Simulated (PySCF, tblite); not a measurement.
# C₅H₈FSe radical: geometry, infrared bands and EPR parameters

Wanted: the infrared bands and EPR parameters of C₅H₈FSe radical (`FC[C@@H]1[CH]C[Se]C1`), by calculation.

Computed with tblite 0.8.0 and PySCF 2.14.0, with density-fitted response routines of our own, on a single molecule in the gas phase. Atoms are numbered from 0 throughout.

### 1 The molecule as given

15 atoms, charge 0, multiplicity 2; geometry from: force field or distance geometry start.

Bonds of the start (Å): F0–C1 1.37, C1–C2 1.54, C2–C3 1.50, C3–C4 1.51, C4–Se5 1.95, Se5–C6 1.94, C6–C2 1.53, C1–H7 1.11, C1–H8 1.12, C2–H9 1.11, C3–H10 1.12, C4–H11 1.10, C4–H12 1.11, C6–H13 1.11, C6–H14 1.12.

### 2 Relaxing the molecule with GFN2-xTB

Job settings and geometry (Å):

```
{"job": {"kind": "relax", "xc": "GFN2-xTB", "basis": "xTB"}, "charge": 0, "multiplicity": 2}
F     -2.664500     0.031500    -0.880400
C     -1.728600    -0.690800    -0.196100
C     -0.330600    -0.069800    -0.365700
C      0.719100    -0.858500     0.366300
C      2.015600    -0.078300     0.378300
Se     1.569900     1.813100     0.480800
C     -0.288700     1.364900     0.163700
H     -1.714200    -1.729400    -0.576000
H     -1.997100    -0.729400     0.890400
H     -0.091600    -0.057100    -1.449100
H      0.862900    -1.873000    -0.078700
H      2.642000    -0.379500     1.235900
H      2.565300    -0.257600    -0.564700
H     -0.730700     2.070800    -0.564100
H     -0.833300     1.451100     1.137400
```

Command:

```sh
$ OMP_NUM_THREADS=1 python probes_run.py task.json out
```

One launch serves the whole session: the jobs run in the order shown.

The log of the run:

```text
step      E/eV     max force
  0    -615.00235    2.093
  1    -615.11824    1.269
  2    -615.17464    0.519
  3    -615.19093    0.459
  4    -615.21161    0.415
  5    -615.22672    0.482
  6    -615.24858    0.401
  7    -615.26597    0.436
  8    -615.28155    0.354
  9    -615.29231    0.305
 10    -615.30063    0.255
 11    -615.30675    0.218
 12    -615.31137    0.201
 13    -615.31567    0.171
 14    -615.31993    0.196
 15    -615.32413    0.220
 16    -615.32652    0.338
 17    -615.33072    0.149
 18    -615.33327    0.124
 19    -615.33643    0.153
 20    -615.33808    0.170
 21    -615.34108    0.144
 22    -615.34353    0.117
 23    -615.34548    0.108
 24    -615.34695    0.129
 25    -615.34835    0.129
 26    -615.34977    0.103
 27    -615.35126    0.099
 28    -615.35260    0.119
 29    -615.35480    0.142
 30    -615.35758    0.155
 31    -615.36094    0.178
 32    -615.36473    0.225
 33    -615.36995    0.275
 34    -615.37719    0.290
 35    -615.38025    0.641
 36    -615.37959    0.766
 37    -615.39544    0.293
 38    -615.40114    0.182
 39    -615.41255    0.352
 40    -615.42117    0.238
 41    -615.43117    0.247
 42    -615.44588    0.284
 43    -615.45132    0.280
 44    -615.45621    0.153
 45    -615.46191    0.193
 46    -615.46631    0.162
 47    -615.47458    0.304
 48    -615.48398    0.518
 49    -615.51125    0.467
 50    -615.56564    0.513
 51    -615.59265    0.540
 52    -615.61298    0.438
 53    -615.65658    0.635
 54    -615.68235    0.537
 55    -615.70808    0.394
 56    -615.72487    0.358
 57    -615.74995    0.516
 58    -615.77436    0.532
 59    -615.79543    0.408
 60    -615.80805    0.236
 61    -615.81703    0.203
 62    -615.82527    0.193
 63    -615.83204    0.161
 64    -615.83648    0.149
 65    -615.84061    0.157
 66    -615.84635    0.181
 67    -615.85342    0.181
 68    -615.85913    0.131
 69    -615.86247    0.134
 70    -615.86468    0.136
 71    -615.86709    0.162
 72    -615.86982    0.122
 73    -615.87217    0.103
 74    -615.87385    0.096
 75    -615.87535    0.133
 76    -615.87703    0.135
 77    -615.87882    0.078
 78    -615.88037    0.095
 79    -615.88187    0.134
 80    -615.88402    0.209
 81    -615.88776    0.259
 82    -615.89314    0.233
 83    -615.89854    0.180
 84    -615.90269    0.113
 85    -615.90482    0.124
 86    -615.90600    0.173
 87    -615.90725    0.100
 88    -615.90836    0.079
 89    -615.90914    0.055
 90    -615.90950    0.093
 91    -615.90989    0.042
 92    -615.91009    0.040
 93    -615.91024    0.021
 94    -615.91032    0.023
 95    -615.91042    0.015
 96    -615.91046    0.014
 97    -615.91048    0.011
 98    -615.91049    0.008
```

Step by step: (not every step is listed)

| step | energy from step 0 (eV) | largest force (eV/Å) |
| --- | --- | --- |
| 0 | 0.0000 | 2.0932 |
| 1 | -0.1159 | 1.2689 |
| 2 | -0.1723 | 0.5185 |
| 3 | -0.1886 | 0.4588 |
| 4 | -0.2093 | 0.4148 |
| 5 | -0.2244 | 0.4823 |
| 6 | -0.2462 | 0.4010 |
| 7 | -0.2636 | 0.4356 |
| 8 | -0.2792 | 0.3536 |
| 16 | -0.3242 | 0.3377 |
| 24 | -0.3446 | 0.1290 |
| 32 | -0.3624 | 0.2250 |
| 40 | -0.4188 | 0.2376 |
| 48 | -0.4816 | 0.5182 |
| 56 | -0.7225 | 0.3580 |
| 64 | -0.8341 | 0.1492 |
| 72 | -0.8675 | 0.1218 |
| 80 | -0.8817 | 0.2090 |
| 88 | -0.9060 | 0.0790 |
| 93 | -0.9079 | 0.0214 |
| 94 | -0.9080 | 0.0229 |
| 95 | -0.9081 | 0.0153 |
| 96 | -0.9081 | 0.0140 |
| 97 | -0.9081 | 0.0108 |
| 98 | -0.9081 | 0.0078 |

Distances of close pairs at the start and the end, largest changes first:

| bond | before (Å) | after (Å) | change (Å) |
| --- | --- | --- | --- |
| C4–Se5 | 1.946 | 3.696 | +1.750 |
| C3–C4 | 1.513 | 1.319 | -0.194 |
| C3–H10 | 1.117 | 1.083 | -0.034 |
| C4–H12 | 1.106 | 1.078 | -0.029 |
| C4–H11 | 1.104 | 1.076 | -0.028 |
| C6–H14 | 1.119 | 1.091 | -0.028 |
| C1–H8 | 1.120 | 1.096 | -0.024 |
| Se5–C6 | 1.938 | 1.960 | +0.022 |

The end geometry stands in the next job.

### 3 Infrared spectrum with GFN2-xTB

Job settings and geometry (Å):

```
{"job": {"kind": "ir", "xc": "GFN2-xTB", "basis": "xTB"}, "charge": 0, "multiplicity": 2}
F     -2.404025    -0.069045    -1.196103
C     -1.475457    -0.715277    -0.418684
C     -0.187891     0.105613    -0.322367
C      0.838266    -0.651775     0.466309
C      2.072834    -0.870609     0.055650
Se     1.040059     2.669647     0.303897
C     -0.492923     1.449003     0.341483
H     -1.286763    -1.684878    -0.890693
H     -1.932798    -0.859589     0.566286
H      0.183299     0.288735    -1.335910
H      0.509701    -0.993894     1.439555
H      2.789570    -1.395030     0.663621
H      2.419393    -0.529625    -0.906095
H     -1.309771     1.953541    -0.177511
H     -0.767908     1.311173     1.388648
```

The log of the run:

```text
mode    cm-1     km/mol
  1      50.3      0.01
  2      65.5      2.02
  3      94.9      8.51
  4     159.5      1.02
  5     188.9      4.07
  6     299.9      1.31
  7     305.9      1.31
  8     437.0      4.50
  9     470.5      0.39
 10     631.3     11.89
 11     654.5      6.21
 12     787.8      5.37
 13     882.1      1.98
 14     904.9     10.84
 15     938.4      1.14
 16    1019.4     17.60
 17    1028.2     36.49
 18    1042.3     25.37
 19    1075.2     31.34
 20    1100.2      0.55
 21    1169.9      7.28
 22    1195.8      4.95
 23    1219.4     11.75
 24    1250.5      4.57
 25    1292.7      1.63
 26    1306.0      0.85
 27    1329.6     13.46
 28    1410.4      3.41
 29    1414.0      1.45
 30    1446.7      0.52
 31    1713.9      4.42
 32    2937.4     10.04
 33    2951.0     21.57
 34    2951.8     22.24
 35    2961.9     30.62
 36    2966.0     11.78
 37    3052.8     32.48
 38    3103.1     12.90
 39    3132.9     34.60
```

The strongest bands and the atoms that carry them (share of the mass-weighted mode):

| cm⁻¹ | km/mol | atoms |
| --- | --- | --- |
| 1028 | 36.5 | C1 35 %, F0 25 %, C2 12 %, H13 11 % |
| 1042 | 25.4 | H14 20 %, H13 14 %, C1 13 %, H9 10 % |
| 1075 | 31.3 | C2 32 %, C1 31 % |
| 2951 | 21.6 | H7 78 %, H9 11 % |
| 2952 | 22.2 | H9 50 %, H8 18 %, H14 12 % |
| 2962 | 30.6 | H14 46 %, H13 27 %, H9 16 % |
| 3053 | 32.5 | H10 91 % |
| 3133 | 34.6 | H11 66 %, H12 23 % |

The optimised geometry no longer has the bonds of the starting formula, so what follows describes that rearranged structure.

### 4 g tensor and hyperfine couplings: B3LYP/def2-TZVP-core+pcH-1

Same as in step 3 but for these lines:

```diff
@@ -1,2 +1,2 @@
-{"job": {"kind": "ir", "xc": "GFN2-xTB", "basis": "xTB"}, "charge": 0, "multiplicity": 2}
+{"job": {"kind": "epr", "basis": "pcH-1"}, "charge": 0, "multiplicity": 2}
 F     -2.404025    -0.069045    -1.196103
```

Level: UKS B3LYP, def2-TZVP-core on Se, pcH-1 on C F H, non-relativistic, mean-field spin-orbit, GIAO.

The log of the run:

```text
UKS, coarse grid
  cycle   1  E = -2696.67268682  |g| = 1.49e+00
  cycle   2  E = -2696.64169153  |g| = 7.57e-01
  cycle   3  E = -2696.70647579  |g| = 4.49e-01
  cycle   4  E = -2696.75910705  |g| = 8.23e-02
  cycle   5  E = -2696.76092924  |g| = 1.87e-02
  cycle   6  E = -2696.76106705  |g| = 7.93e-03
  cycle   7  E = -2696.76110306  |g| = 2.40e-03
  cycle   8  E = -2696.76111452  |g| = 1.30e-03
  cycle   9  E = -2696.76112322  |g| = 1.13e-03
  cycle  10  E = -2696.76113475  |g| = 1.32e-03
  cycle  11  E = -2696.76113829  |g| = 1.09e-03
  cycle  12  E = -2696.76114854  |g| = 1.05e-03
  cycle  13  E = -2696.76116320  |g| = 9.24e-04
  cycle  14  E = -2696.76120084  |g| = 9.86e-04
  cycle  15  E = -2696.76121204  |g| = 8.67e-04
  cycle  16  E = -2696.76121652  |g| = 7.28e-04
UKS, final grid
  cycle   1  E = -2696.76132389  |g| = 4.53e-04
  cycle   2  E = -2696.76132531  |g| = 4.71e-04
  cycle   3  E = -2696.76132594  |g| = 3.80e-04
  cycle   4  E = -2696.76132792  |g| = 3.62e-04
  cycle   5  E = -2696.76133224  |g| = 2.86e-04
  cycle   6  E = -2696.76133837  |g| = 2.30e-04
  cycle   7  E = -2696.76133874  |g| = 1.36e-04
  cycle   8  E = -2696.76133874  |g| = 1.22e-04
  cycle   9  E = -2696.76133887  |g| = 2.78e-05
  cycle  10  E = -2696.76133887  |g| = 1.37e-05
E = -2696.76133887 Eh   <S^2> = 0.7528 (exact 0.7500)
g shifts (ppm)      1          2          3
  rmc          -234       -234       -234
  gc            -36         49         50
  oz_so         394      87437    2637811
  total         323      87263    2638112
hyperfine (MHz)  atom isotope    a_iso     a_fc   dipolar eigenvalues
    0   19F       0.96       0.96     -2.79     -1.95      4.74
    1   13C      -1.46      -1.46     -0.20     -0.17      0.38
    2   13C       3.88       3.88     -1.05     -0.75      1.80
    3   13C       0.40       0.40     -1.55     -1.19      2.74
    4   13C       2.75       2.75     -0.93     -0.85      1.78
    5  77Se     -41.45     -41.45   -422.40   -412.17    834.57
    6   13C     -12.05     -12.05     -2.52     -1.74      4.26
    7    1H       1.17       1.17     -0.66     -0.49      1.14
    8    1H       0.22       0.22     -0.85     -0.66      1.51
    9    1H      -0.19      -0.19     -2.37     -1.75      4.12
   10    1H      -0.58      -0.58     -1.68     -1.07      2.75
   11    1H      -0.07      -0.07     -1.21     -0.87      2.08
   12    1H       0.44       0.44     -1.69     -1.27      2.96
   13    1H      68.18      68.18     -5.10     -1.18      6.28
   14    1H      20.58      20.58     -3.23     -2.77      6.00
```

Run time: 5.2 min. Hardware: 1 thread of Arm Neoverse N1, shared host; peak memory 1.3 GiB.

Principal g values 2.00264, 2.08958, 4.64043; g(iso) = 2.91089, against 2.00232 for a free electron. They are not to be trusted: the run shows nearly degenerate orbitals, where second-order g theory doesn't apply.

Hyperfine couplings, nucleus by nucleus at this fixed geometry (no averaging over rotations):

| nuclei | isotope | a(iso) (MHz) | a(iso) (G, at g = 2.0023) | largest dipolar term (MHz) |
| --- | --- | --- | --- | --- |
| H13 | 1H | 68.2 | 24.3 | 6.3 |
| Se5 | 77Se | -41.4 | -14.8 | 834.6 |
| H14 | 1H | 20.6 | 7.3 | 6.0 |
| C6 | 13C | -12.1 | -4.3 | 4.3 |
| C2 | 13C | 3.9 | 1.4 | 1.8 |
| C4 | 13C | 2.8 | 1.0 | 1.8 |
| C1 | 13C | -1.5 | -0.5 | 0.4 |
| H7 | 1H | 1.2 | 0.4 | 1.1 |
| F0 | 19F | 1.0 | 0.3 | 4.7 |
| H10 | 1H | -0.6 | -0.2 | 2.7 |
| H12 | 1H | 0.4 | 0.2 | 3.0 |
| C3 | 13C | 0.4 | 0.1 | 2.7 |
| H8 | 1H | 0.2 | 0.1 | 1.5 |
| H9 | 1H | -0.2 | -0.1 | 4.1 |

Mulliken spin populations:

F0 0.00; C1 0.00; C2 0.00; C3 0.01; C4 0.00; Se5 0.99; C6 -0.04; H7 0.00; H8 0.00; H9 0.00; H10 0.00; H11 0.00; H12 0.00; H13 0.02; H14 0.01

Orbitals, density, ELF and potential are computed afterwards from the orbital file.

ELF in a plane through or near 6 of the atoms.

Values, 10 rows by 14 columns:
```
0.00 0.00 0.00 0.00 0.00 0.00 0.02 0.04 0.02 0.00 0.00 0.00 0.00 0.00
0.00 0.00 0.00 0.00 0.01 0.22 0.71 0.85 0.63 0.05 0.00 0.00 0.00 0.00
0.00 0.00 0.00 0.00 0.17 0.73 0.31 0.24 0.57 0.02 0.00 0.00 0.00 0.00
0.00 0.00 0.00 0.00 0.02 0.45 0.57 0.83 0.66 0.96 0.72 0.01 0.00 0.00
0.00 0.00 0.05 0.25 0.54 0.55 0.17 0.86 0.62 0.78 0.07 0.00 0.00 0.00
0.00 0.01 0.77 0.93 0.53 0.88 0.84 0.17 0.74 0.15 0.50 0.12 0.00 0.00
0.00 0.00 0.29 0.56 0.54 0.81 0.30 0.28 0.36 0.40 0.61 0.22 0.00 0.00
0.00 0.00 0.00 0.01 0.07 0.15 0.01 0.95 0.98 0.11 0.00 0.00 0.00 0.00
0.00 0.00 0.00 0.00 0.00 0.00 0.00 0.02 0.06 0.00 0.00 0.00 0.00 0.00
0.00 0.00 0.00 0.00 0.00 0.00 0.00 0.00 0.00 0.00 0.00 0.00 0.00 0.00
```
The map spans 11.5 Å across and 10.9 Å up, centred on the molecule. Atoms in the plane (x, y in Å): C1 (1.2, -1.1), C2 (0.2, 0.0), C4 (-2.2, -0.3), Se5 (-0.3, 2.9), C6 (0.8, 1.3), H13 (1.8, 1.5).

log10 of the density (e/Å³) in the same plane.

Ten even steps from '0' (-4.0) to '9' (1.5):
```
0000000000112222211000000000
0000000011233433321000000000
0000000123445554432100000000
0000001124566766543200000000
0000001234568986543211000000
0000001234568986654432100000
0000012234566777766543100000
0000223344455678877643200000
0002344556555677766543100000
0012456677777787655544310000
0013467798777787766655420000
0013456777776677877766420000
0012345555555567877665420000
0001233344444467765544310000
0000012223333456654332100000
0000000001111234433210000000
0000000000000122221000000000
0000000000000000000000000000
0000000000000000000000000000
0000000000000000000000000000
```
The map spans 11.5 Å across and 10.9 Å up, centred on the molecule. Atoms in the plane (x, y in Å): C1 (1.2, -1.1), C2 (0.2, 0.0), C4 (-2.2, -0.3), Se5 (-0.3, 2.9), C6 (0.8, 1.3), H13 (1.8, 1.5).

On the surface of density 0.002 e/bohr³ the electrostatic potential runs from -0.92 V near F0 to 1.13 V near H8.

The spin density lies nearest to Se5 89 %.

### 5 Outcome

| quantity | value |
| --- | --- |
| strongest single infrared mode (GFN2-xTB) | 1028 cm⁻¹, 36 km/mol |
| zero-point energy (GFN2-xTB) | 72.8 kcal/mol |
| g(iso) (B3LYP) | 2.91089 |
| ⟨S²⟩ | 0.753 (exact 0.75) |
| largest a(iso) | 1H on H13, 68.2 MHz |
| potential on the surface of density 0.002 e/bohr³, 1st and 99th percentile | -0.92 V and 1.13 V |
| property runs in this session | 1, of which 0 failed and 1 gave unsound results |

In words: Over 98 steps the energy fell by 0.908 eV; of the close pairs, C4–Se5 changed most, 1.946 to 3.696 Å. The frame itself reshapes: C4···Se5 goes from 1.95 to 3.70 Å. No mode is imaginary among the 39: a minimum at this level. The strongest single mode, at 1028 cm⁻¹, is carried by C1, F0, C2, H13. Unscaled tight-binding wavenumbers are off by several per cent, some by more. Its intensities can rank the bands wrongly. The structure rearranged or came apart on optimisation; the results belong to the end geometry, not to the formula as drawn. Most of the unpaired spin sits on Se5 (0.99 e). The isotropic g lies 908.6 ppt above the free-electron value. These values are not to be trusted: the run shows nearly degenerate orbitals, where second-order g theory doesn't apply. The hyperfine terms hold no scalar relativity, which the heavier nuclei need. Their spin-orbit part is missing too, as the state is near-degenerate. These values are for one conformer; the search (at its own cheap level) found 2 more, at 1.02, 2.11 kcal/mol, and measured spectra average over such forms.
